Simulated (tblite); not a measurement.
# GFN2-xTB run of [CH3BClF2]− (SMILES [BH3-]C(F)(F)Cl)

What is the vertical ionisation energy of [CH3BClF2]− at GFN2-xTB? The job is set up through a Python script.

The calculation is run with tblite 0.8.0.

10 further runs of the same task are left out: 10 set aside as unsound or not needed.

## (1) Starting point

[CH3BClF2]− has 8 atoms, charge -1, and is taken as a singlet. As SMILES, `[BH3-]C(F)(F)Cl`. Geometry: relaxed at GFN2-xTB.

Bond lengths: B1–C2 1.642 Å, C2–F3 1.369 Å, C2–F4 1.370 Å, C2–Cl5 1.812 Å, B1–H6 1.204 Å, B1–H7 1.203 Å, B1–H8 1.205 Å. Some angles: B1–C2–F3 115.2°, B1–C2–F4 115.1°, B1–C2–Cl5 114.0°, F3–C2–F4 102.9°, F3–C2–Cl5 104.2°, F4–C2–Cl5 104.1°, C2–B1–H6 107.6°, C2–B1–H7 107.7°, C2–B1–H8 105.5°, H6–B1–H7 112.1°.

## (2) Energy and forces at GFN2-xTB

File molecule.xyz:

```xyz
8
start geometry
B     -0.665320     0.426590     0.487420
C      0.489190    -0.399060    -0.338950
F      1.408140    -1.050450     0.439260
F      0.019020    -1.394630    -1.154220
Cl     1.492540     0.635910    -1.437140
H     -0.107480     1.245770     1.170620
H     -1.398550     0.935170    -0.319850
H     -1.237540    -0.399310     1.152860
```

File calc.py:

```python
import json
import numpy as np
from tblite.interface import Calculator
from tblite.interface import symbols_to_numbers

symbols = list(map(str, np.loadtxt("molecule.xyz", skiprows=2, usecols=0, dtype=str, ndmin=1)))
numbers = np.array(symbols_to_numbers(symbols))
positions = np.loadtxt("molecule.xyz", skiprows=2, usecols=(1, 2, 3), ndmin=2) / 0.52917721

xtb = Calculator("GFN2-xTB", numbers, positions, charge=-1, uhf=0)
xtb.set("accuracy", 0.1)
xtb.add("spin-polarization", 1.0)
wfn = xtb.singlepoint()

print(f"total energy: {wfn.get('energy') * 627.5095:.8f} kcal/mol")
eps = np.atleast_2d(wfn.get("orbital-energies")) * 27.211386
occ = np.atleast_2d(wfn.get("orbital-occupations"))
filled = occ.sum(axis=0) if eps.shape[0] == 1 else occ[0]
homo = np.nonzero(filled > 0.5)[0].max()
print("  MO   occupation   energy/eV")
for i in range(max(0, homo - 4), min(eps.shape[1], homo + 5)):
    print(f"{i + 1:4d} {filled[i]:10.4f} {eps[0, i]:12.4f}")
mu = wfn.get("dipole") * 2.541746
print(f"|mu|: {np.linalg.norm(mu):.4f} D, components " + " ".join(f"{c:.4f}" for c in mu))
q = wfn.get("charges")
g = wfn.get("gradient")
print("atom     charge      dE/dx        dE/dy        dE/dz   (Eh/bohr)")
for i, s in enumerate(symbols):
    print(f"{s:<2}{i + 1:<3} {q[i]:9.4f} {g[i, 0]:12.7f} {g[i, 1]:12.7f} {g[i, 2]:12.7f}")
print(f"gradient norm {np.linalg.norm(g):.6f} Eh/bohr")
out = {k: np.asarray(wfn.get(k)).tolist() for k in ("energy", "gradient", "charges", "dipole", "orbital-energies", "orbital-occupations")}
out.update(symbols=symbols, positions=(positions * 0.529177210903).tolist())
json.dump(out, open("results.json", "w"))
```

Started as:

```
python calc.py
```

Standard output:

```text
------------------------------------------------------------
  cycle        total energy    energy error   density error
------------------------------------------------------------
      1     -18.86045108819  -1.8914153E+01   2.0520806E-01
      2     -19.14723711351  -2.8678603E-01   1.2556460E-01
      3     -19.16345409614  -1.6216983E-02   6.7667154E-02
      4     -19.16522163340  -1.7675373E-03   1.6702337E-02
      5     -19.16662726326  -1.4056299E-03   8.2928785E-03
      6     -19.16561736838   1.0098949E-03   9.6628582E-03
      7     -19.16725161509  -1.6342467E-03   2.4372812E-03
      8     -19.16724704236   4.5727307E-06   1.8754492E-03
      9     -19.16730965215  -6.2609789E-05   3.4579979E-04
     10     -19.16731077646  -1.1243095E-06   1.3749163E-04
     11     -19.16731094701  -1.7055169E-07   8.2304348E-05
     12     -19.16731098444  -3.7422705E-08   3.7458643E-05
     13     -19.16731098566  -1.2200978E-09   2.7713493E-05
     14     -19.16731100065  -1.4994782E-08   3.7278560E-06
     15     -19.16731100083  -1.8269830E-10   1.1121478E-06
------------------------------------------------------------

 total:                                   0.025 sec
total energy: -12027.66974248 kcal/mol
  MO   occupation   energy/eV
  12     1.0000      -7.4252
  13     1.0000      -7.4062
  14     1.0000      -6.1777
  15     1.0000      -5.8573
  16     1.0000      -5.8160
  17     0.0000      -0.2450
  18     0.0000       4.2275
  19     0.0000       4.7704
  20     0.0000       4.9431
|mu|: 1.3237 D, components -0.9018 -0.4093 0.8783
atom     charge      dE/dx        dE/dy        dE/dz   (Eh/bohr)
B 1      0.1639   -0.0002852    0.0001356    0.0000973
C 2      0.2978    0.0004554   -0.0000660    0.0001102
F 3     -0.2608   -0.0000203    0.0001372   -0.0001278
F 4     -0.2614   -0.0000979   -0.0000637   -0.0001416
Cl5     -0.2893   -0.0000997   -0.0001537    0.0001107
H 6     -0.2182    0.0000949    0.0000682    0.0000068
H 7     -0.2180   -0.0000118   -0.0000512    0.0000762
H 8     -0.2140   -0.0000355   -0.0000064   -0.0001320
gradient norm 0.000699 Eh/bohr
```

Run time: 0.68 s. Hardware: 1 thread of Intel Xeon at 2.50GHz (Skylake/Cascade Lake), shared host.

## (3) Doublet neutral CH3BClF2, same level

File run.py:

```python
# GFN2-xTB energy and gradient
import json
import numpy as np
from tblite.interface import Calculator

symbols = ["B", "C", "F", "F", "Cl", "H", "H", "H"]
numbers = np.array([5, 6, 9, 9, 17, 1, 1, 1])
positions = np.array([
    [-0.665320, 0.426590, 0.487420],
    [0.489190, -0.399060, -0.338950],
    [1.408140, -1.050450, 0.439260],
    [0.019020, -1.394630, -1.154220],
    [1.492540, 0.635910, -1.437140],
    [-0.107480, 1.245770, 1.170620],
    [-1.398550, 0.935170, -0.319850],
    [-1.237540, -0.399310, 1.152860],
]) / 0.52917721

calc = Calculator("GFN2-xTB", numbers, positions, charge=0, uhf=1)
calc.set("verbosity", 0)
calc.set("accuracy", 0.1)
calc.add("spin-polarization", 1.0)
wfn = calc.singlepoint()

print(f"Energy: {wfn.get('energy') * 27.211386:.8f} eV")
eps = np.atleast_2d(wfn.get("orbital-energies")) * 27.211386
occ = np.atleast_2d(wfn.get("orbital-occupations"))
filled = occ.sum(axis=0) if eps.shape[0] == 1 else occ[0]
homo = np.nonzero(filled > 0.5)[0].max()
print(f"HOMO {eps[0, homo]:.4f} eV")
if homo + 1 < eps.shape[1]:
    print(f"LUMO {eps[0, homo + 1]:.4f} eV, gap {eps[0, homo + 1] - eps[0, homo]:.4f} eV")
mu = wfn.get("dipole") * 2.541746
print(f"dipole: {np.linalg.norm(mu):.4f} D, components " + " ".join(f"{c:.4f}" for c in mu))
q = wfn.get("charges")
g = wfn.get("gradient")
print("atom     charge      dE/dx        dE/dy        dE/dz   (Eh/bohr)")
for i, s in enumerate(symbols):
    print(f"{s:<2}{i + 1:<3} {q[i]:9.4f} {g[i, 0]:12.7f} {g[i, 1]:12.7f} {g[i, 2]:12.7f}")
print(f"gradient norm {np.linalg.norm(g):.6f} Eh/bohr")
out = {k: np.asarray(wfn.get(k)).tolist() for k in ("energy", "gradient", "charges", "dipole", "orbital-energies", "orbital-occupations")}
out.update(symbols=symbols, positions=(positions * 0.529177210903).tolist())
json.dump(out, open("results.json", "w"))
```

Started as:

```
python run.py
```

Standard output:

```text
Energy: -512.74416033 eV
HOMO -12.1816 eV
LUMO -5.5136 eV, gap 6.6681 eV
dipole: 1.8526 D, components -1.2232 1.1495 0.7838
atom     charge      dE/dx        dE/dy        dE/dz   (Eh/bohr)
B 1      0.0983   -0.0145358   -0.0212581    0.0160945
C 2      0.3072   -0.0113951    0.0282751    0.0038030
F 3     -0.2098    0.0080418   -0.0053090    0.0009245
F 4     -0.2103    0.0014062   -0.0071966   -0.0067436
Cl5     -0.0511    0.0092146   -0.0053564   -0.0067732
H 6     -0.0328    0.0072004    0.0062188   -0.0012083
H 7     -0.0282    0.0018400    0.0048369   -0.0083834
H 8      0.1267   -0.0017720   -0.0002108    0.0022865
gradient norm 0.049152 Eh/bohr
```

It took 0.51 s on 1 thread of Intel Xeon at 2.50GHz (Skylake/Cascade Lake), shared host.

## (4) Summary of results

At GFN2-xTB:

```
                                                       quantity         value
                              singlet [CH3BClF2]−: total energy  -19.16731 Eh
                               singlet [CH3BClF2]−: HOMO energy      -5.82 eV
                               singlet [CH3BClF2]−: LUMO energy      -0.24 eV
                             singlet [CH3BClF2]−: HOMO–LUMO gap       5.57 eV
                  singlet [CH3BClF2]−: largest force on an atom    0.024 eV/Å
                         doublet neutral CH3BClF2: total energy  -18.84300 Eh
                        doublet neutral CH3BClF2: dipole moment        1.85 D
doublet neutral CH3BClF2: HOMO energy (as the program lists it)     -12.18 eV
doublet neutral CH3BClF2: LUMO energy (as the program lists it)      -5.51 eV
             doublet neutral CH3BClF2: largest force on an atom    1.580 eV/Å
            vertical detachment energy (to the doublet neutral)      8.825 eV
```

In words: The vertical ionisation energy comes to 8.82 eV (851 kJ/mol). xTB total energies overstate such differences by several eV unless an empirical shift is taken off; none is applied here. Mulliken charges (doublet neutral CH3BClF2) run from -0.21 on F4 to +0.31 on C2.
